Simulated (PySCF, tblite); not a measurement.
# CuN₂H₄ radical: changes of charge

Aim: compute the changes of charge of CuN₂H₄ radical (`[NH2][Cu][NH2]`).

Computed with tblite 0.8.0 and PySCF 2.14.0 and routines of our own; the level stands in each step. Atoms count from 0.

## Step 1: The starting structure

7 atoms, charge 0, multiplicity 2; geometry from: start built from the parent or by distance geometry.

## Step 2: Geometry optimisation with GFN2-xTB

What the job is given:

```
{"job": {"kind": "relax", "xc": "GFN2-xTB", "basis": "xTB"}, "charge": 0, "multiplicity": 2}
Cu     0.016200    -0.007600    -0.005400
N     -0.004700    -0.017600     1.730100
H      0.654800     0.489200     2.346000
H     -0.629400    -0.537600     2.317200
N     -0.009600     0.019100    -1.742000
H      0.617900     0.550700    -2.341100
H     -0.638400    -0.486400    -2.358900
```

The run is started by

```bash
$ OMP_NUM_THREADS=1 python redox_run.py task.json out
```

The driver reads the jobs from task.json and runs them one after another.

Output:

```text
step      E/eV     max force
  0    -318.84020    1.194
  1    -318.85956    0.279
  2    -318.86106    0.117
  3    -318.86203    0.091
  4    -318.86266    0.061
  5    -318.86276    0.029
  6    -318.86284    0.032
  7    -318.86292    0.047
  8    -318.86299    0.036
  9    -318.86301    0.015
 10    -318.86303    0.014
 11    -318.86304    0.021
 12    -318.86306    0.022
 13    -318.86308    0.014
 14    -318.86309    0.008
```

Step by step:

```tsv
step	energy from step 0 (eV)	largest force (eV/Å)
0	0.0000	1.1940
1	-0.0194	0.2793
2	-0.0209	0.1174
3	-0.0218	0.0910
4	-0.0225	0.0614
5	-0.0226	0.0290
6	-0.0226	0.0319
7	-0.0227	0.0468
8	-0.0228	0.0358
9	-0.0228	0.0147
10	-0.0228	0.0137
11	-0.0228	0.0210
12	-0.0229	0.0219
13	-0.0229	0.0140
14	-0.0229	0.0081
```

Distances of close pairs at the start and the end, largest changes first:

```tsv
bond	before (Å)	after (Å)	change (Å)
N1–H2	1.035	1.010	-0.025
Cu0–N1	1.736	1.754	+0.018
Cu0–N4	1.737	1.754	+0.017
N4–H5	1.017	1.010	-0.008
N1–H3	1.003	1.010	+0.007
N4–H6	1.016	1.010	-0.006
```

The final coordinates are the input of the step that follows.

## Step 3: Harmonic vibrations with GFN2-xTB

What the job is given:

```
{"job": {"kind": "ir", "xc": "GFN2-xTB", "basis": "xTB"}, "charge": 0, "multiplicity": 2}
Cu     0.004404    -0.001115    -0.007325
N      0.008564    -0.021115     1.746139
H      0.647999     0.488876     2.338173
H     -0.633066    -0.540924     2.327073
N     -0.003449     0.021073    -1.761137
H      0.625565     0.552808    -2.345141
H     -0.643350    -0.489785    -2.351929
```

Output:

```text
mode    cm-1     km/mol
  1     146.2     11.28
  2     164.2      1.31
  3     338.1      0.00
  4     368.0      0.17
  5     431.0      0.11
  6     440.7    252.16
  7     525.7      0.06
  8     573.7    223.89
  9     661.2     70.47
 10    1516.3     28.44
 11    1517.7     63.26
 12    3462.2      0.02
 13    3465.8     13.95
 14    3484.0      0.00
 15    3493.2      0.79
ZPE 123.143  H(298)-E 141.085  G(298)-E 52.802 kJ/mol  S 296.10 J/(mol K)
```

The strongest bands and the atoms that carry them (share of the mass-weighted mode):

```tsv
cm⁻¹	km/mol	atoms
146	11.3	Cu0 30 %, N4 19 %, N1 19 %
164	1.3	Cu0 31 %, N1 23 %, N4 23 %
441	252.2	N4 17 %, H6 17 %, H5 16 %, N1 16 %
574	223.9	H3 20 %, H2 20 %, H5 20 %, H6 20 %
661	70.5	Cu0 34 %, N1 29 %, N4 29 %
1516	28.4	H3 44 %, H2 44 %
1518	63.3	H6 44 %, H5 44 %
3466	13.9	H6 26 %, H5 26 %, H2 23 %, H3 21 %
```

## Step 4: Geometry optimisation at PBE-D3(BJ)/ma-def2-SVP

Settings changed since step 3:

```diff
@@ -1,2 +1,2 @@
-{"job": {"kind": "ir", "xc": "GFN2-xTB", "basis": "xTB"}, "charge": 0, "multiplicity": 2}
+{"job": {"xc": "PBE", "basis": "ma-def2-SVP", "d3": "d3bj", "grid": 1, "kind": "geom"}, "charge": 0, "multiplicity": 2}
 Cu     0.004404    -0.001115    -0.007325
```

Output:

```text
step   0  E = -1751.74789081  max force = 0.009293
step   1  E = -1751.74910666  max force = 0.012793
step   2  E = -1751.75039436  max force = 0.000841
step   3  E = -1751.75041732  max force = 0.000162
step   4  E = -1751.75041736  max force = 0.000023
optimisation converged
```

Run time: 36 s. Hardware: 1 thread of Arm Neoverse V1, shared host.

Step by step:

```tsv
step	energy from step 0 (eV)	largest force component (eV/Å)
0	0.0000	0.4779
1	-0.0331	0.6578
2	-0.0681	0.0432
3	-0.0687	0.0083
4	-0.0688	0.0012
```

Close pairs (by a distance rule), those that changed most:

```tsv
bond	before (Å)	after (Å)	change (Å)
Cu0–N1	1.754	1.801	+0.047
Cu0–N4	1.754	1.801	+0.047
N1–H3	1.010	1.026	+0.016
N1–H2	1.010	1.026	+0.016
N4–H5	1.010	1.026	+0.016
N4–H6	1.010	1.026	+0.016
```

The next job starts from the end point, and lists it.

```tsv
at the end point	value
point group (found at 0.08 Å tolerance)	D2h
rotational constants (GHz, main isotopes)	179.9, 4.435, 4.328
dipole moment (D)	0.01
⟨S²⟩	0.754
```

## Step 5: Single point (CuN₂H₄ radical): wB97X-D3(BJ)/ma-def2-SVP

Geometry: PBE-D3(BJ)/ma-def2-SVP.

What the job is given:

```
{"job": {"kind": "sp", "xc": "wB97X", "basis": "ma-def2-SVP", "d3": "d3bj", "grid": 2}, "charge": 0, "multiplicity": 2}
Cu     0.000821     0.000641    -0.008954
N      0.004088    -0.023942     1.791451
H      0.654718     0.492413     2.393916
H     -0.645596    -0.554785     2.382228
N     -0.003725     0.026162    -1.809345
H      0.643541     0.559497    -2.400525
H     -0.655809    -0.488910    -2.411340
```

Output:

```text
coarse grid: 27568 points
cycle   1  E = -1751.6747802088  dE = -1.330e-01  |g| = 1.277e+00  |ddm| = 2.107e+00
cycle   2  E = -1751.1414611794  dE =  5.333e-01  |g| = 1.649e+00  |ddm| = 3.731e+00
cycle   3  E = -1752.0987970398  dE = -9.573e-01  |g| = 1.903e-01  |ddm| = 2.976e+00
cycle   4  E = -1752.1099014244  dE = -1.110e-02  |g| = 1.637e-02  |ddm| = 1.889e-01
cycle   5  E = -1752.1100759023  dE = -1.745e-04  |g| = 8.222e-03  |ddm| = 4.573e-02
cycle   6  E = -1752.1101381825  dE = -6.228e-05  |g| = 3.752e-03  |ddm| = 2.008e-02
cycle   7  E = -1752.1101565020  dE = -1.832e-05  |g| = 8.241e-04  |ddm| = 1.256e-02
cycle   8  E = -1752.1101578818  dE = -1.380e-06  |g| = 1.053e-03  |ddm| = 3.247e-03
final grid: 56512 points
cycle   9  E = -1752.1101534829  dE =  5.673e-07  |g| = 1.840e-03  |ddm| = 3.975e-03
cycle  10  E = -1752.1101501826  dE =  3.300e-06  |g| = 4.028e-03  |ddm| = 5.361e-03
cycle  11  E = -1752.1101546055  dE = -4.423e-06  |g| = 2.118e-04  |ddm| = 3.884e-03
cycle  12  E = -1752.1101546820  dE = -7.650e-08  |g| = 5.013e-05  |ddm| = 1.258e-03
cycle  13  E = -1752.1101546856  dE = -3.649e-09  |g| = 1.757e-05  |ddm| = 1.796e-04
converged SCF energy = -1752.1101546856
```

It took 26 s on 1 thread of Arm Neoverse V1, shared host.

## Step 6: Single point (CuN2H4−): wB97X-D3(BJ)/ma-def2-SVP

Geometry: PBE-D3(BJ)/ma-def2-SVP, that of another charge or spin state.

Settings changed since step 5:

```diff
@@ -1,2 +1,2 @@
-{"job": {"kind": "sp", "xc": "wB97X", "basis": "ma-def2-SVP", "d3": "d3bj", "grid": 2}, "charge": 0, "multiplicity": 2}
+{"job": {"kind": "sp", "xc": "wB97X", "basis": "ma-def2-SVP", "d3": "d3bj", "grid": 2}, "charge": -1, "multiplicity": 1}
 Cu     0.000821     0.000641    -0.008954
```

Output:

```text
coarse grid: 27568 points
cycle   1  E = -1751.9370198337  dE = -3.953e-01  |g| = 1.158e+00  |ddm| = 2.852e+00
cycle   2  E = -1751.7943550658  dE =  1.427e-01  |g| = 1.485e+00  |ddm| = 2.102e+00
cycle   3  E = -1752.1561326344  dE = -3.618e-01  |g| = 2.051e-01  |ddm| = 1.625e+00
cycle   4  E = -1752.1616696950  dE = -5.537e-03  |g| = 4.807e-02  |ddm| = 2.315e-01
cycle   5  E = -1752.1623649802  dE = -6.953e-04  |g| = 1.232e-02  |ddm| = 1.247e-01
cycle   6  E = -1752.1624245542  dE = -5.957e-05  |g| = 1.835e-03  |ddm| = 3.840e-02
cycle   7  E = -1752.1624283252  dE = -3.771e-06  |g| = 5.348e-04  |ddm| = 1.426e-02
final grid: 56512 points
cycle   8  E = -1752.1624262471  dE = -8.708e-08  |g| = 6.298e-04  |ddm| = 2.186e-03
cycle   9  E = -1752.1624261293  dE =  1.178e-07  |g| = 1.246e-03  |ddm| = 1.674e-03
cycle  10  E = -1752.1624263331  dE = -2.038e-07  |g| = 8.961e-05  |ddm| = 1.289e-03
cycle  11  E = -1752.1624263370  dE = -3.933e-09  |g| = 7.274e-05  |ddm| = 2.488e-04
converged SCF energy = -1752.1624263370
```

Run time: 2 s. Hardware: 1 thread of Arm Neoverse V1, shared host.

## Step 7: Optimising the geometry with GFN2-xTB

This step treats CuN2H4−.

What the job is given:

```
{"job": {"kind": "relax", "xc": "GFN2-xTB", "basis": "xTB"}, "charge": -1, "multiplicity": 1}
Cu     0.017100    -0.005500    -0.014200
N     -0.006600    -0.015300     1.768400
H      0.672200     0.484800     2.397100
H     -0.648100    -0.540200     2.361600
N     -0.006900     0.022300    -1.798000
H      0.632500     0.557800    -2.409300
H     -0.655400    -0.483100    -2.422300
```

Output:

```text
step      E/eV     max force
  0    -324.45366    1.596
  1    -324.51103    0.142
  2    -324.51166    0.088
  3    -324.51264    0.138
  4    -324.51382    0.142
  5    -324.51465    0.108
  6    -324.51567    0.118
  7    -324.51708    0.165
  8    -324.51891    0.221
  9    -324.52114    0.225
 10    -324.52453    0.215
 11    -324.53140    0.386
 12    -324.54236    0.615
 13    -324.56502    0.717
 14    -324.58568    0.629
 15    -324.63580    0.864
 16    -324.65256    0.599
 17    -324.68098    0.399
 18    -324.69384    0.386
 19    -324.70524    0.424
 20    -324.71517    0.428
 21    -324.71849    0.234
 22    -324.72039    0.120
 23    -324.72125    0.122
 24    -324.72177    0.083
 25    -324.72209    0.079
 26    -324.72248    0.084
 27    -324.72298    0.101
 28    -324.72358    0.120
 29    -324.72418    0.093
 30    -324.72464    0.077
 31    -324.72485    0.041
 32    -324.72491    0.016
 33    -324.72493    0.012
 34    -324.72494    0.013
 35    -324.72496    0.016
 36    -324.72499    0.015
 37    -324.72500    0.009
```

The steps of the relaxation: (not every step is listed)

```tsv
step	energy from step 0 (eV)	largest force (eV/Å)
0	0.0000	1.5956
1	-0.0574	0.1419
2	-0.0580	0.0877
3	-0.0590	0.1381
4	-0.0602	0.1423
5	-0.0610	0.1078
6	-0.0620	0.1176
7	-0.0634	0.1651
8	-0.0652	0.2208
10	-0.0709	0.2155
12	-0.0887	0.6153
14	-0.1320	0.6288
16	-0.1989	0.5987
18	-0.2402	0.3863
20	-0.2615	0.4280
22	-0.2667	0.1199
24	-0.2681	0.0828
26	-0.2688	0.0843
28	-0.2699	0.1204
30	-0.2710	0.0767
32	-0.2713	0.0164
33	-0.2713	0.0119
34	-0.2713	0.0131
35	-0.2713	0.0157
36	-0.2713	0.0147
37	-0.2713	0.0088
```

Close pairs (by a distance rule), those that changed most:

```tsv
bond	before (Å)	after (Å)	change (Å)
Cu0–N1	1.783	1.839	+0.056
Cu0–N4	1.784	1.838	+0.054
N1–H2	1.052	1.023	-0.029
N4–H5	1.034	1.023	-0.011
N4–H6	1.032	1.023	-0.010
N1–H3	1.019	1.023	+0.004
```

The final coordinates are the input of the step that follows.

## Step 8: Vibrational analysis with GFN2-xTB

What the job is given:

```
{"job": {"kind": "ir", "xc": "GFN2-xTB", "basis": "xTB"}, "charge": -1, "multiplicity": 1}
Cu     0.001207     0.004303    -0.016727
N     -0.189420     0.226810     1.798376
H      0.718811     0.377117     2.244712
H     -0.554050    -0.624631     2.233085
N      0.194247    -0.217496    -1.831195
H      0.546324     0.636845    -2.269870
H     -0.712414    -0.382063    -2.275105
```

Output:

```text
mode    cm-1     km/mol
  1      43.9     64.26
  2     152.3      2.36
  3     156.9      9.61
  4     354.3      0.00
  5     555.2    313.03
  6     588.0      0.21
  7     620.1    291.90
  8     648.9      0.11
  9     713.9    139.90
 10    1636.3     13.09
 11    1636.9      1.14
 12    3272.3     34.34
 13    3273.5     23.05
 14    3276.9    189.98
 15    3279.7    173.40
ZPE 120.877  H(298)-E 139.260  G(298)-E 48.634 kJ/mol  S 303.96 J/(mol K)
```

The strongest bands and the atoms that carry them (share of the mass-weighted mode):

```tsv
cm⁻¹	km/mol	atoms
44	64.3	H6 24 %, H2 24 %, H3 24 %, H5 24 %
555	313.0	N4 34 %, N1 32 %, Cu0 29 %
620	291.9	H3 22 %, H2 21 %, H6 19 %, H5 18 %
714	139.9	H3 23 %, H2 23 %, H5 21 %, H6 21 %
3272	34.3	H3 78 %, H5 14 %
3274	23.1	H2 73 %, H6 17 %
3277	190.0	H5 55 %, H6 31 %
3280	173.4	H6 46 %, H5 23 %, H2 15 %
```

(Continued in part 2 of 2.)
